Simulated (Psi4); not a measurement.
# BHLYP/6-31G(d) (spherical functions) run of C3H7B (SMILES C=CBC)

Aim: the energy change on altering one bond length of C3H7B at BHLYP/6-31G* (spherical functions), from 2 runs. 

The calculation is run with Psi4 1.11.

1 further run of the same task is left out (it didn't finish).

### Step 1. The molecule

C3H7B has 11 atoms, charge 0, and is taken as a singlet. SMILES: `C=CBC`. Geometry: relaxed at PBE0-D4/def2-TZVP. This is one conformer, not always the lowest.

Bond lengths: C1–C2 1.337 Å, C2–B3 1.544 Å, B3–C4 1.560 Å, C1–H5 1.087 Å, C1–H6 1.087 Å, C2–H7 1.091 Å, B3–H8 1.203 Å, C4–H9 1.098 Å, C4–H10 1.090 Å, C4–H11 1.098 Å. Some angles: C1–C2–B3 121.1°, C2–B3–C4 121.9°, C1–C2–H7 117.6°, B3–C2–H7 121.2°, C2–C1–H5 123.0°, C2–C1–H6 120.6°, C2–B3–H8 116.7°, C4–B3–H8 121.5°, B3–C4–H9 109.7°, B3–C4–H10 115.5°.

### Step 2. Energy and forces at BHLYP/6-31G(d) (spherical functions)

Input file calc.in:

```
memory 2200 mb

molecule mol {
  0 1
  C     -1.811200     0.396800     0.970100
  C     -0.942800    -0.124700     0.097600
  B      0.556800     0.239600     0.148600
  C      1.587000    -0.368900    -0.853000
  H     -2.871700     0.158400     0.964800
  H     -1.475800     1.092700     1.734300
  H     -1.331100    -0.818800    -0.648500
  H      0.894500     1.017600     1.001800
  H      1.279900    -0.144300    -1.882900
  H      2.618100    -0.040700    -0.722200
  H      1.561700    -1.464800    -0.790200
  units angstrom
  symmetry c1
  no_reorient
  no_com
}

set globals {
  basis                6-31G*
  puream               true
  e_convergence        1e-09
  d_convergence        1e-08
  scf_type             pk
  dft_radial_points    99
  dft_spherical_points 590
}

e_tot, wfn = gradient('bhhlyp', return_wfn=True)
print_variables()
```

Run with:

```console
psi4 calc.in calc.out -n 1
```

calc.out:

```text
[...]
  Running in c1 symmetry.
[...]
  Nuclear repulsion =   98.722250610762131
[...]
  Multiplicity = 1
[...]
  Nalpha       = 15
  Nbeta        = 15
[...]
    Number of basis functions: 70
[...]
   @RKS iter   1:  -143.06269997966942   -7.47738e-01   8.39847e-03 ADIIS/DIIS
[...]
   @RKS iter  11:  -143.25911519131009   -4.71800e-12   5.72139e-09 DIIS
[...]
    Orbital Energies [Eh]
    ---------------------
    Doubly Occupied:
       1A    -10.601138     2A    -10.565374     3A    -10.547563
       4A     -7.061513     5A     -0.872457     6A     -0.792396
       7A     -0.663144     8A     -0.563017     9A     -0.504383
      10A     -0.479512    11A     -0.453462    12A     -0.440297
      13A     -0.375108    14A     -0.363480    15A     -0.325301
[...]
  @RKS Final Energy:  -143.25911519131009
   => Energetics <=
    Nuclear Repulsion Energy =             98.7222506107621314
    One-Electron Energy =                -386.1836255927783554
    Two-Electron Energy =                 156.1039572239903066
    DFT Exchange-Correlation Energy =     -11.9016974332842018
    Empirical Dispersion Energy =           0.0000000000000000
    VV10 Nonlocal Energy =                  0.0000000000000000
    Total Energy =                       -143.2591151913100873
[...]
 Multipole Moments:
 ------------------------------------------------------------------------------------
     Multipole            Electronic (a.u.)      Nuclear  (a.u.)        Total (a.u.)
 ------------------------------------------------------------------------------------
 L = 1.  Multiply by 2.5417464519 to convert [e a0] to [Debye]
 Dipole X            :          6.4024675           -6.6941658           -0.2916983
 Dipole Y            :         -0.8909747            0.7885827           -0.1023919
 Dipole Z            :         -3.2346899            3.1904246           -0.0442653
 Magnitude           :                                                    0.3123002
[...]
  -Total Gradient:
     Atom            X                  Y                   Z
    ------   -----------------  -----------------  -----------------
       1       -0.000157650400    -0.000349907789    -0.000574287842
       2        0.004287872010     0.001472031149     0.000608290435
       3        0.000588529584    -0.003984329720    -0.004897991038
       4       -0.002635954935     0.003642681044     0.005041674440
       5       -0.004338279021    -0.001434213005    -0.000480335997
       6        0.002394281796     0.003097826516     0.003237747518
       7       -0.001486628341    -0.002774299740    -0.003003975314
       8        0.000813740863     0.002580981099     0.002863753568
       9       -0.001605141036     0.000135085492    -0.003075166977
      10        0.003004811435     0.001008419840     0.000454437658
      11       -0.000866530034    -0.003394159096    -0.000173632091
[...]
```

It took 23 s on 1 thread of Intel Xeon Platinum 8259CL at 2.50GHz (Skylake/Cascade Lake), shared host; peak memory 1.3 GiB.

### Step 3. The distorted shape

Input file input.inp:

```
memory 2.2 GB

molecule mol {
  0 1
  C
  C 1 r2
  B 2 r3 1 a3
  C 3 r4 2 a4 1 d4
  H 1 r5 2 a5 3 d5
  H 1 r6 5 a6 2 d6
  H 2 r7 1 a7 6 d7
  H 3 r8 2 a8 7 d8
  H 4 r9 3 a9 8 d9
  H 4 r10 9 a10 3 d10
  H 4 r11 10 a11 9 d11

  r2 = 1.336913
  r3 = 1.544058
  a3 = 121.14888
  r4 = 1.56038
  a4 = 121.8707
  d4 = 179.43695
  r5 = 1.086979
  a5 = 123.02449
  d5 = -179.72302
  r6 = 1.086633
  a6 = 116.42518
  d6 = -179.87537
  r7 = 1.090512
  a7 = 117.61317
  d7 = 179.93623
  r8 = 1.203028
  a8 = 116.65593
  d8 = 179.70962
  r9 = 1.2626
  a9 = 109.7354
  d9 = -122.82647
  r10 = 1.08995
  a10 = 108.3957
  d10 = -126.93287
  r11 = 1.097989
  a11 = 108.38955
  d11 = 112.9385
  units angstrom
  symmetry c1
}

set puream true
set e_convergence 1e-09
set d_convergence 1e-08
set scf_type pk
set dft_radial_points 99
set dft_spherical_points 590

result, w = gradient("bhhlyp/6-31G*", return_wfn=True)
oeprop(w, "MAYER_INDICES", "WIBERG_LOWDIN_INDICES", "MULLIKEN_CHARGES")
print_variables()
```

Run with:

```console
psi4 input.inp input.out -n 1
```

input.out, shortened:

```text
[...]
  Running in c1 symmetry.
[...]
  Nuclear repulsion =   98.188344527651438
[...]
  Multiplicity = 1
[...]
  Nalpha       = 15
  Nbeta        = 15
[...]
    Number of basis functions: 70
[...]
   @RKS iter   1:  -143.04801076252542   -8.03914e-01   8.30997e-03 ADIIS/DIIS
[...]
   @RKS iter  11:  -143.24595009474669   -4.97380e-12   5.74574e-09 DIIS
[...]
    Orbital Energies [Eh]
    ---------------------
    Doubly Occupied:
       1A    -10.600978     2A    -10.565386     3A    -10.565304
       4A     -7.062745     5A     -0.872313     6A     -0.782119
       7A     -0.662588     8A     -0.562707     9A     -0.504586
      10A     -0.478604    11A     -0.444202    12A     -0.430631
      13A     -0.375997    14A     -0.362746    15A     -0.324800
[...]
  @RKS Final Energy:  -143.24595009474669
   => Energetics <=
    Nuclear Repulsion Energy =             98.1883445276514379
    One-Electron Energy =                -385.1334947384523844
    Two-Electron Energy =                 155.5736554534280742
    DFT Exchange-Correlation Energy =     -11.8744553373738189
    Empirical Dispersion Energy =           0.0000000000000000
    VV10 Nonlocal Energy =                  0.0000000000000000
    Total Energy =                       -143.2459500947466893
[...]
 Multipole Moments:
[...]
  -Total Gradient:
     Atom            X                  Y                   Z
    ------   -----------------  -----------------  -----------------
       1       -0.000202559783     0.000599568026     0.000410541939
       2       -0.000602779362    -0.004111358578     0.001884931035
       3        0.003181407456     0.001631874466     0.004440287088
       4        0.044852837260    -0.031382836333    -0.026284638776
       5        0.000151976978     0.004181325282    -0.001958264074
       6        0.000043902780    -0.004770500091    -0.001724028804
       7        0.000116166370     0.003973745263     0.001984001223
       8       -0.000275776439    -0.002959799317    -0.002843072819
       9       -0.054820403609     0.036321320401     0.024361569847
      10        0.002524312334    -0.004481569746     0.000100379283
      11        0.005031456733     0.000998735330    -0.000372568517
[...]
```

Wall time 23 s (1 thread of Intel Xeon Platinum 8259CL at 2.50GHz (Skylake/Cascade Lake), shared host); peak memory 1.4 GiB.

### Step 4. Outcome

Level: BHLYP/6-31G* (spherical functions).

```
                                                         quantity          value
                                        first shape: total energy  -143.25912 Eh
                                       first shape: dipole moment         0.79 D
                                         first shape: HOMO energy       -8.85 eV
                                         first shape: LUMO energy       -0.09 eV
                                       first shape: HOMO–LUMO gap        8.76 eV
                            first shape: largest force on an atom     0.347 eV/Å
                                    distorted shape: total energy  -143.24595 Eh
                                   distorted shape: dipole moment         0.75 D
                                     distorted shape: HOMO energy       -8.84 eV
                                     distorted shape: LUMO energy       -0.13 eV
                                   distorted shape: HOMO–LUMO gap        8.71 eV
                        distorted shape: largest force on an atom     3.606 eV/Å
energy change with the C4–H9 bond stretched from 1.098 to 1.263 Å       0.358 eV
```

**Reading.** With the C4–H9 bond stretched from 1.098 to 1.263 Å the energy rises by 0.36 eV (34.6 kJ/mol). The first shape isn't relaxed at this level, so the change isn't measured from a minimum. The largest force (first shape) is 0.35 eV/Å: the shape isn't a stationary point for this species at this level.
